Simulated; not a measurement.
# CaBr: a trial structure relaxed, part 2 of 2

Aim: relax a trial structure of CaBr and see where it ends.

DFT PBE, scalar-relativistic, plane waves, PAW. The steps go on from the part before.

### Step 4. Relaxation on the finer mesh

The end of the coarse run is made exact in the group found at a tolerance of 0.06 Å and reduced to its primitive cell, now 2 atoms.

Contents of input.yaml:

```yaml
crystal:
  lattice:
    - [4.2894758402, 0.0, 0.0]
    - [-2.1447379201, 3.7147950466, 0.0]
    - [0.0, 0.0, 5.4950800373]
  atoms:
    - { symbol: Ca, position: [0.0, 0.0, 0.0] }
    - { symbol: Br, position: [0.0, 0.0, 0.5] }
basis:
  ecutwfc: 420
kpoints:
  mp_grid: { grid: [18, 18, 10] }
hamiltonian:
  xc: pbe
scf:
  occupations: { method: gaussian, width: 0.1 }
output:
  forces: true
  stress: true
  eigenvalues: true
  write_density: true
  write_potential: true
  elf: true
  volumetric_format: npy
relax:
  adjacent_minimum: "off"
  f_tol: 0.01
  max_steps: 80
  cell: { stress_tol: 0.05 }
```

The run is started by

```bash
$ dft run input.yaml --threads 1 --pin off --max-ram 2048MiB --backend cpu --events-out ev --progress --plain --runs-dir out
```

The program printed (excerpt; [...] marks lines left out):

```text
Warning: RAYON_NUM_THREADS=1 ignored (pool sized by the plan → 1); use --threads N
[...]
Pseudopotentials: kind: paw
Pseudopotential: Ca, paw, valence charge 10, recommended cutoff 420 eV (normal), Ca.paw
Pseudopotential: Br, paw, valence charge 7, recommended cutoff 420 eV (normal), Br.paw
Functional definition: PBE
[...]
Crystal: 2 atoms, lattice volume = 87.561 Å³
Basis set: ecut = 420 eV, 1729 PW (Γ), exchange–correlation on 60×60×80 points (8 copies of the dense FFT grid, shifted against one another)
Bands: 13, of which v1, the nominal top of the filled ones, is band 9 counted from 1 (8 counted from 0)
Symmetry: 24 space group operations
Space group: P6/mmm (ITA 191), of the structure as read, at distance tolerance 4.4e-5 Å
k-points: 222 of 3240
[...]
SCF iter   1: F=—  HF=-4602.199566 eV  |F-HF|=—  |Δ(HF+E_count)|=         —  Δρ=1.38e-3  dr2=2.99e-3  ethr=1.77e-3  ⟨swp⟩=7.2  Hψ=21032  notcnv=0
[...]
  atom   2  Br    -0.00000000    -0.00000000     0.00000000
[...]
--- Stress (GPa, compression-positive) ---
        0.018798       0.000000      -0.000000
        0.000000       0.018798      -0.000000
       -0.000000      -0.000000       0.013869
  P = ⅓ Tr σ = 0.0172 GPa (0.172 kbar)
--- Band table (eV; the first three rows and the last of 222) ---
  k-point 0: bands = ["-39.0076", "-20.0324", "-20.0324", "-19.9262", "-12.1844", "-0.7923", "0.6526", "0.6526", "1.6354", "5.4952", "5.4952", "6.1090", "6.1090"]
[...]
--- Relaxed structure (2 steps of the walk, 2 accepted, 1 SCFs on fresh bases) ---
  F+E_penalty+E_count = -4602.19991785 eV   max|allowed force component| = 4.211e-32 eV/Å   (the final SCF, on the basis selected at the relaxed cell)
  cell:  # Å, volume = 87.9424 Å³
    - [4.293837785817402, 0.0, 0.0]
    - [-2.146918892908701, 3.7185726022473964, 0.0]
    - [0.0, 0.0, 5.507780329108536]
  atoms:
    - { symbol: Ca, position: [7.160480238040597e-51, 7.674579588807965e-51, 0.0] }
    - { symbol: Br, position: [-7.160480238040597e-51, -7.674579588807965e-51, 0.5000000000000001] }
```

Run time: 47 s. Hardware: 1 thread of Arm Neoverse V1, shared host; peak memory 0.52 GiB.

Step by step:

| step | E - E(step 1) (eV/cell) | largest force component (eV/Å) | pressure (GPa) | volume (Å³) |
| --- | --- | --- | --- | --- |
| 1 | 0.0000 | 0.0000 | 0.13 | 87.56 |
| 2 | -0.0002 | 0.0000 | 0.02 | 87.94 |
| 3 | -0.0002 | 0.0000 | 0.02 | 87.94 |

Step 1 is the start. Step 3 repeats the geometry before it on a plane-wave basis chosen anew for that cell, so its energy need not be comparable with the rows above.

|  | before | after | change |
| --- | --- | --- | --- |
| a (Å) | 4.289 | 4.294 | +0.1 % |
| b (Å) | 4.289 | 4.294 | +0.1 % |
| c (Å) | 5.495 | 5.508 | +0.2 % |
| volume (Å³/atom) | 43.78 | 43.97 | +0.4 % |
| shortest distance (Å) | 2.748 | 2.754 | +0.2 % |
| space group (0.01 Å) | P6/mmm | P6/mmm | same |

The run keeps the 24 symmetry operations of the start, so it could not have lowered the symmetry.

Density in a lattice plane of the grid's cell (edges 4.29 and 5.51 Å, at 0.000 of the third edge), which holds Ca and Br.

Values in e/Å³, 12 rows by 10 columns:
```
4.35 2.47 0.44 0.07 0.04 0.03 0.04 0.07 0.44 2.47
0.71 0.39 0.11 0.04 0.03 0.02 0.03 0.04 0.11 0.39
0.26 0.20 0.10 0.04 0.02 0.02 0.02 0.04 0.10 0.20
0.81 0.62 0.28 0.09 0.03 0.02 0.03 0.09 0.28 0.62
0.91 1.13 0.65 0.18 0.04 0.02 0.04 0.18 0.65 1.13
0.06 0.87 0.86 0.23 0.05 0.02 0.05 0.23 0.86 0.87
0.91 1.13 0.65 0.18 0.04 0.02 0.04 0.18 0.65 1.13
0.81 0.62 0.28 0.09 0.03 0.02 0.03 0.09 0.28 0.62
0.26 0.20 0.10 0.04 0.02 0.02 0.02 0.04 0.10 0.20
0.71 0.39 0.11 0.04 0.03 0.02 0.03 0.04 0.11 0.39
4.35 2.47 0.44 0.07 0.04 0.03 0.04 0.07 0.44 2.47
6.93 4.59 0.88 0.10 0.04 0.04 0.04 0.10 0.88 4.59
```
Columns run along the first of these edges and rows up along the second, over one cell in 10 and 12 even steps from the bottom left corner. Atoms in the plane (fractional): Ca at (0.00, 0.00), Br at (1.00, 0.50).

ELF in the same plane.

Ten even steps from ' ' (0.01) to '@' (0.88):
```
@@@@@@%%++..  ::++##++::  ..++%%@@@@
@@@@@@**::    ::==++==::    ::**@@@@
##**==::      ..::--::..      ::==**
......          ......          ....
--------::..              ..::------
%%%%%%##**++::          ::++**##%%%%
@@@@@@@@%%##==..      ..==##%%@@@@@@
++##@@@@@@%%**::      ::**%%@@@@@@##
  ..++@@@@@@##--      --##@@@@@@++..
    --@@@@@@##--      --##@@@@@@--  
  ..++@@@@@@##--      --##@@@@@@++..
++##@@@@@@%%**::      ::**%%@@@@@@##
@@@@@@@@%%##==..      ..==##%%@@@@@@
%%%%%%##**++::          ::++**##%%%%
--------::..              ..::------
......          ......          ....
##**==::      ..::--::..      ::==**
@@@@@@**::    ::==++==::    ::**@@@@
@@@@@@%%++..  ::++##++::  ..++%%@@@@
%%@@@@@@**..  ::**##**::  ..**@@@@@@
```
Columns run along the first of these edges and rows up along the second, over one cell in 18 and 20 even steps from the bottom left corner. Atoms in the plane (fractional): Ca at (0.00, 0.00), Br at (1.00, 0.50).

Both are smooth fields of the valence electrons: close to the nuclei they are not physical.

The highest ELF values outside the cores: 0.89 in the shell around Br, 0.9 Å from Br; 0.81 between the atoms, 2.4 Å from Ca.

### Step 5. Outcome

What follows sums up all 2 parts. Changes of volume or cell count from the first structure of part 1.

| quantity | value |
| --- | --- |
| symmetry at the end (tolerance 0.05 Å) | space group P6/mmm (No. 191) |
| conventional cell | a = 4.294 Å, b = 4.294 Å, c = 5.508 Å, α = 90.00°, β = 90.00°, γ = 120.00° |
| volume | 43.97 Å³/atom |
| energy over the elements | -1.08 eV/atom |
| gap on the mesh | none (metal) |

In words: The space group P6/mmm (No. 191) is kept, and the volume per atom grows by 30.4 % from the first guess. It lies below the elements, which doesn't yet make it stable: competing phases were not computed in this session. No finished test with a distortion of lower symmetry is shown, so the end may be a saddle point. The final runs have no spin polarisation, so no magnetic state was tried and one may lie lower. Where forces pass 15 eV/Å atoms stand far too close, the PAW spheres overlap strongly and those numbers are rough.
